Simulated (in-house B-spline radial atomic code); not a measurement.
# Mt⁵⁺: a fraction of an electron moved 6p → 6d, part 2 of 2

Aim: the energy of Mt⁵⁺ as a fraction of an electron is moved 6p → 6d, to see how far it bends away from a straight line.

Calculated with an in-house B-spline radial atomic code; scalar-relativistic (X2C) BP86, spin-polarised. Aim: the energy of Mt⁵⁺ as a fraction of an electron is moved 6p → 6d, to see how far it bends away from a straight line.

**6. 0.5 electron moved 6p → 6d**

Settings, as recorded:

```ini
Z = 109
electrons = 104.0
configuration = [Xe] 4f14 5d10 5f14 6s2 6p5.5 6d4.5
hamiltonian = x2c
method = b88,p86
spin_polarised = True
nucleus = fermi
rms_radius = 6.019619753085271
mass_number = 277
atomic_mass = 277.153525
speed_of_light = 137.035999084
```

Result record:

```text
{
  "status": "converged",
  "iterations": 10,
  "energy [hartree]": {"total": -43683.8347806, "kinetic": 60586.9115824, "nuclear": -119184.048025, "coulomb": 15595.3954356, "xc": -682.09377368},
  "orbitals [hartree, bohr; first row names the columns]": [
    ["name", "occ", "eps", "<r>"],
    ["1s up", 1.0, -6521.9296, 0.0092876],
    ["1s down", 1.0, -6521.9283, 0.0092876],
    ["2s up", 1.0, -1310.3705, 0.042108],
    ["2s down", 1.0, -1310.3629, 0.042108],
    ["2p up", 3.0, -1020.1106, 0.041877],
    ["2p down", 3.0, -1020.1032, 0.041877],
    ["3s up", 1.0, -349.99622, 0.11197],
    ["3s down", 1.0, -349.993, 0.11197],
    ["3p up", 3.0, -271.97819, 0.11981],
    ["3p down", 3.0, -271.97486, 0.11981],
    ["3d up", 5.0, -215.45199, 0.11184],
    ["3d down", 5.0, -215.44649, 0.11184],
    ["4s up", 1.0, -99.807674, 0.24069],
    ["4s down", 1.0, -99.800966, 0.24069],
    ["4p up", 3.0, -74.375851, 0.26592],
    ["4p down", 3.0, -74.369711, 0.26591],
    ["4d up", 5.0, -53.185699, 0.27703],
    ["4d down", 5.0, -53.178556, 0.27702],
    ["5s up", 1.0, -26.636651, 0.47927],
    ["5s down", 1.0, -26.621048, 0.47931],
    ["5p up", 3.0, -18.189883, 0.5471],
    ["5p down", 3.0, -18.176061, 0.54713],
    ["4f up", 7.0, -34.046206, 0.26429],
    ["4f down", 7.0, -34.039417, 0.26427],
    ["5d up", 5.0, -10.669531, 0.62588],
    ["5d down", 5.0, -10.655097, 0.62537],
    ["5f up", 7.0, -4.0402244, 0.77431],
    ["5f down", 7.0, -4.0091791, 0.76821],
    ["6s up", 1.0, -6.2973159, 0.99926],
    ["6s down", 1.0, -6.2303511, 0.99229],
    ["6p up", 3.0, -4.0920831, 1.2246],
    ["6p down", 2.5, -3.9800784, 1.2141],
    ["6d up", 4.5, -2.2439475, 1.6344]
  ],
  "sum_r [bohr^k]": {"-1": 1182.704, "1": 48.3127, "2": 44.43922},
  "energy_minus_base [hartree]": 0.871069848
}
```

It took 0.24 s on 1 thread, shared host.

**7. 0.625 electron moved 6p → 6d**

The settings differ from step 6 so:

```diff
@@ -2,3 +2,3 @@
 electrons = 104.0
-configuration = [Xe] 4f14 5d10 5f14 6s2 6p5.5 6d4.5
+configuration = [Xe] 4f14 5d10 5f14 6s2 6p5.375 6d4.625
 hamiltonian = x2c
```

Result record:

```text
{
  "status": "converged",
  "iterations": 10,
  "energy [hartree]": {"total": -43683.6179575, "kinetic": 60586.5615443, "nuclear": -119182.155419, "coulomb": 15594.0608724, "xc": -682.084955555},
  "orbitals [hartree, bohr; first row names the columns]": [
    ["name", "occ", "eps", "<r>"],
    ["1s up", 1.0, -6521.9467, 0.0092876],
    ["1s down", 1.0, -6521.945, 0.0092876],
    ["2s up", 1.0, -1310.3851, 0.042108],
    ["2s down", 1.0, -1310.377, 0.042108],
    ["2p up", 3.0, -1020.1252, 0.041877],
    ["2p down", 3.0, -1020.1173, 0.041877],
    ["3s up", 1.0, -350.00991, 0.11197],
    ["3s down", 1.0, -350.00638, 0.11197],
    ["3p up", 3.0, -271.99189, 0.11981],
    ["3p down", 3.0, -271.98825, 0.11981],
    ["3d up", 5.0, -215.4656, 0.11184],
    ["3d down", 5.0, -215.45972, 0.11184],
    ["4s up", 1.0, -99.821437, 0.24069],
    ["4s down", 1.0, -99.814213, 0.24069],
    ["4p up", 3.0, -74.389608, 0.26592],
    ["4p down", 3.0, -74.382963, 0.26591],
    ["4d up", 5.0, -53.199436, 0.27703],
    ["4d down", 5.0, -53.191737, 0.27702],
    ["5s up", 1.0, -26.650504, 0.47927],
    ["5s down", 1.0, -26.633788, 0.47931],
    ["5p up", 3.0, -18.203674, 0.5471],
    ["5p down", 3.0, -18.188855, 0.54712],
    ["4f up", 7.0, -34.059891, 0.26429],
    ["4f down", 7.0, -34.052572, 0.26427],
    ["5d up", 5.0, -10.683253, 0.62587],
    ["5d down", 5.0, -10.667614, 0.62531],
    ["5f up", 7.0, -4.0536359, 0.77414],
    ["5f down", 7.0, -4.0201745, 0.76773],
    ["6s up", 1.0, -6.3102613, 0.99903],
    ["6s down", 1.0, -6.2382541, 0.9918],
    ["6p up", 3.0, -4.1033882, 1.2238],
    ["6p down", 2.375, -3.9847638, 1.2132],
    ["6d up", 4.625, -2.251734, 1.6318]
  ],
  "sum_r [bohr^k]": {"-1": 1182.687, "1": 48.3429, "2": 44.53787},
  "energy_minus_base [hartree]": 1.08789299
}
```

It took 0.24 s on 1 thread, shared host.

**8. 0.75 electron moved 6p → 6d**

The settings differ from step 7 so:

```diff
@@ -2,3 +2,3 @@
 electrons = 104.0
-configuration = [Xe] 4f14 5d10 5f14 6s2 6p5.375 6d4.625
+configuration = [Xe] 4f14 5d10 5f14 6s2 6p5.25 6d4.75
 hamiltonian = x2c
```

Result record:

```text
{
  "status": "converged",
  "iterations": 10,
  "energy [hartree]": {"total": -43683.4015255, "kinetic": 60586.2113202, "nuclear": -119180.270608, "coulomb": 15592.7349508, "xc": -682.077188189},
  "orbitals [hartree, bohr; first row names the columns]": [
    ["name", "occ", "eps", "<r>"],
    ["1s up", 1.0, -6521.9637, 0.0092876],
    ["1s down", 1.0, -6521.9616, 0.0092876],
    ["2s up", 1.0, -1310.3996, 0.042108],
    ["2s down", 1.0, -1310.3911, 0.042108],
    ["2p up", 3.0, -1020.1398, 0.041877],
    ["2p down", 3.0, -1020.1314, 0.041877],
    ["3s up", 1.0, -350.02351, 0.11197],
    ["3s down", 1.0, -350.01968, 0.11197],
    ["3p up", 3.0, -272.0055, 0.11981],
    ["3p down", 3.0, -272.00154, 0.11981],
    ["3d up", 5.0, -215.47912, 0.11184],
    ["3d down", 5.0, -215.47286, 0.11184],
    ["4s up", 1.0, -99.835116, 0.24069],
    ["4s down", 1.0, -99.827375, 0.24069],
    ["4p up", 3.0, -74.403282, 0.26592],
    ["4p down", 3.0, -74.396131, 0.26591],
    ["4d up", 5.0, -53.213092, 0.27703],
    ["4d down", 5.0, -53.204833, 0.27702],
    ["5s up", 1.0, -26.664281, 0.47927],
    ["5s down", 1.0, -26.646443, 0.47931],
    ["5p up", 3.0, -18.217389, 0.5471],
    ["5p down", 3.0, -18.201566, 0.54711],
    ["4f up", 7.0, -34.073493, 0.26429],
    ["4f down", 7.0, -34.065642, 0.26427],
    ["5d up", 5.0, -10.6969, 0.62587],
    ["5d down", 5.0, -10.680046, 0.62525],
    ["5f up", 7.0, -4.066974, 0.77397],
    ["5f down", 7.0, -4.0310783, 0.76725],
    ["6s up", 1.0, -6.3231335, 0.9988],
    ["6s down", 1.0, -6.2460422, 0.99131],
    ["6p up", 3.0, -4.11462, 1.223],
    ["6p down", 2.25, -3.9893284, 1.2123],
    ["6d up", 4.75, -2.2594572, 1.6291]
  ],
  "sum_r [bohr^k]": {"-1": 1182.67, "1": 48.37281, "2": 44.63529},
  "energy_minus_base [hartree]": 1.30432494
}
```

Run time: 0.24 s. Hardware: 1 thread, shared host.

**9. 0.875 electron moved 6p → 6d**

The settings differ from step 8 so:

```diff
@@ -2,3 +2,3 @@
 electrons = 104.0
-configuration = [Xe] 4f14 5d10 5f14 6s2 6p5.25 6d4.75
+configuration = [Xe] 4f14 5d10 5f14 6s2 6p5.125 6d4.875
 hamiltonian = x2c
```

Result record:

```text
{
  "status": "converged",
  "iterations": 10,
  "energy [hartree]": {"total": -43683.1854922, "kinetic": 60585.8609211, "nuclear": -119178.39352, "coulomb": 15591.4175821, "xc": -682.070475648},
  "orbitals [hartree, bohr; first row names the columns]": [
    ["name", "occ", "eps", "<r>"],
    ["1s up", 1.0, -6521.9806, 0.0092876],
    ["1s down", 1.0, -6521.9781, 0.0092876],
    ["2s up", 1.0, -1310.414, 0.042108],
    ["2s down", 1.0, -1310.4051, 0.042108],
    ["2p up", 3.0, -1020.1543, 0.041877],
    ["2p down", 3.0, -1020.1453, 0.041877],
    ["3s up", 1.0, -350.03702, 0.11197],
    ["3s down", 1.0, -350.03289, 0.11197],
    ["3p up", 3.0, -272.01903, 0.11981],
    ["3p down", 3.0, -272.01475, 0.11981],
    ["3d up", 5.0, -215.49256, 0.11184],
    ["3d down", 5.0, -215.48592, 0.11184],
    ["4s up", 1.0, -99.848715, 0.24069],
    ["4s down", 1.0, -99.840452, 0.24069],
    ["4p up", 3.0, -74.416875, 0.26592],
    ["4p down", 3.0, -74.409214, 0.26591],
    ["4d up", 5.0, -53.226666, 0.27703],
    ["4d down", 5.0, -53.217844, 0.27701],
    ["5s up", 1.0, -26.677981, 0.47927],
    ["5s down", 1.0, -26.659015, 0.47931],
    ["5p up", 3.0, -18.23103, 0.5471],
    ["5p down", 3.0, -18.214194, 0.5471],
    ["4f up", 7.0, -34.087014, 0.26429],
    ["4f down", 7.0, -34.078628, 0.26427],
    ["5d up", 5.0, -10.710473, 0.62586],
    ["5d down", 5.0, -10.692392, 0.62519],
    ["5f up", 7.0, -4.0802395, 0.7738],
    ["5f down", 7.0, -4.0418909, 0.76677],
    ["6s up", 1.0, -6.3359338, 0.99857],
    ["6s down", 1.0, -6.2537151, 0.99081],
    ["6p up", 3.0, -4.1257796, 1.2222],
    ["6p down", 2.125, -3.9937707, 1.2115],
    ["6d up", 4.875, -2.2671188, 1.6265]
  ],
  "sum_r [bohr^k]": {"-1": 1182.652, "1": 48.40242, "2": 44.73149},
  "energy_minus_base [hartree]": 1.52035829
}
```

It took 0.24 s on 1 thread, shared host.

**10. 1 electron moved 6p → 6d**

The settings differ from step 9 so:

```diff
@@ -2,3 +2,3 @@
 electrons = 104.0
-configuration = [Xe] 4f14 5d10 5f14 6s2 6p5.125 6d4.875
+configuration = [Xe] 4f14 5d10 5f14 6s2 6p5 6d5
 hamiltonian = x2c
```

Result record:

```text
{
  "status": "converged",
  "iterations": 10,
  "energy [hartree]": {"total": -43682.9698652, "kinetic": 60585.5103607, "nuclear": -119176.524089, "coulomb": 15590.1086855, "xc": -682.064822601},
  "orbitals [hartree, bohr; first row names the columns]": [
    ["name", "occ", "eps", "<r>"],
    ["1s up", 1.0, -6521.9975, 0.0092876],
    ["1s down", 1.0, -6521.9946, 0.0092876],
    ["2s up", 1.0, -1310.4283, 0.042108],
    ["2s down", 1.0, -1310.419, 0.042108],
    ["2p up", 3.0, -1020.1687, 0.041877],
    ["2p down", 3.0, -1020.1592, 0.041877],
    ["3s up", 1.0, -350.05046, 0.11197],
    ["3s down", 1.0, -350.04602, 0.11197],
    ["3p up", 3.0, -272.03247, 0.11981],
    ["3p down", 3.0, -272.02788, 0.11981],
    ["3d up", 5.0, -215.50591, 0.11184],
    ["3d down", 5.0, -215.49888, 0.11184],
    ["4s up", 1.0, -99.862231, 0.24069],
    ["4s down", 1.0, -99.853445, 0.24069],
    ["4p up", 3.0, -74.430388, 0.26592],
    ["4p down", 3.0, -74.422213, 0.26591],
    ["4d up", 5.0, -53.24016, 0.27703],
    ["4d down", 5.0, -53.230771, 0.27701],
    ["5s up", 1.0, -26.691606, 0.47927],
    ["5s down", 1.0, -26.671506, 0.47932],
    ["5p up", 3.0, -18.244596, 0.5471],
    ["5p down", 3.0, -18.226741, 0.5471],
    ["4f up", 7.0, -34.100454, 0.26429],
    ["4f down", 7.0, -34.091529, 0.26427],
    ["5d up", 5.0, -10.723974, 0.62585],
    ["5d down", 5.0, -10.704655, 0.62513],
    ["5f up", 7.0, -4.0934334, 0.77362],
    ["5f down", 7.0, -4.0526126, 0.76629],
    ["6s up", 1.0, -6.3486631, 0.99834],
    ["6s down", 1.0, -6.2612723, 0.99032],
    ["6p up", 3.0, -4.1368686, 1.2214],
    ["6p down", 2.0, -3.9980893, 1.2106],
    ["6d up", 5.0, -2.2747206, 1.624]
  ],
  "sum_r [bohr^k]": {"-1": 1182.635, "1": 48.43175, "2": 44.8265},
  "energy_minus_base [hartree]": 1.73598527
}
```

Wall time 0.23 s (1 thread, shared host).

**11. Results**

What follows sums up all 2 parts.

| fraction | energy change (eV) | less the straight line (eV) | level 6p down (eV) | level 6d up (eV) | sum of <r²> (bohr²) |
| --- | --- | --- | --- | --- | --- |
| 0 | 0.0000 | 0.0000 | -107.76 | -60.195 | 44.032 |
| 0.125 | 5.9408 | 0.0360 | -107.90 | -60.414 | 44.135 |
| 0.25 | 11.8717 | 0.0621 | -108.04 | -60.632 | 44.238 |
| 0.375 | 17.7925 | 0.0780 | -108.17 | -60.847 | 44.339 |
| 0.5 | 23.7030 | 0.0837 | -108.30 | -61.061 | 44.439 |
| 0.625 | 29.6031 | 0.0790 | -108.43 | -61.273 | 44.538 |
| 0.75 | 35.4925 | 0.0636 | -108.56 | -61.483 | 44.635 |
| 0.875 | 41.3711 | 0.0373 | -108.68 | -61.691 | 44.731 |
| 1 | 47.2386 | 0.0000 | -108.79 | -61.898 | 44.827 |

**Reading.** From fraction 0 to 1 the energy changes by 47.239 eV. It bulges over the straight line by up to 0.08 eV (at 0.5). Slater's transition state, the slope from the orbital energies at fraction 0.5 (Janak's theorem), gives 47.243 eV for the whole step.
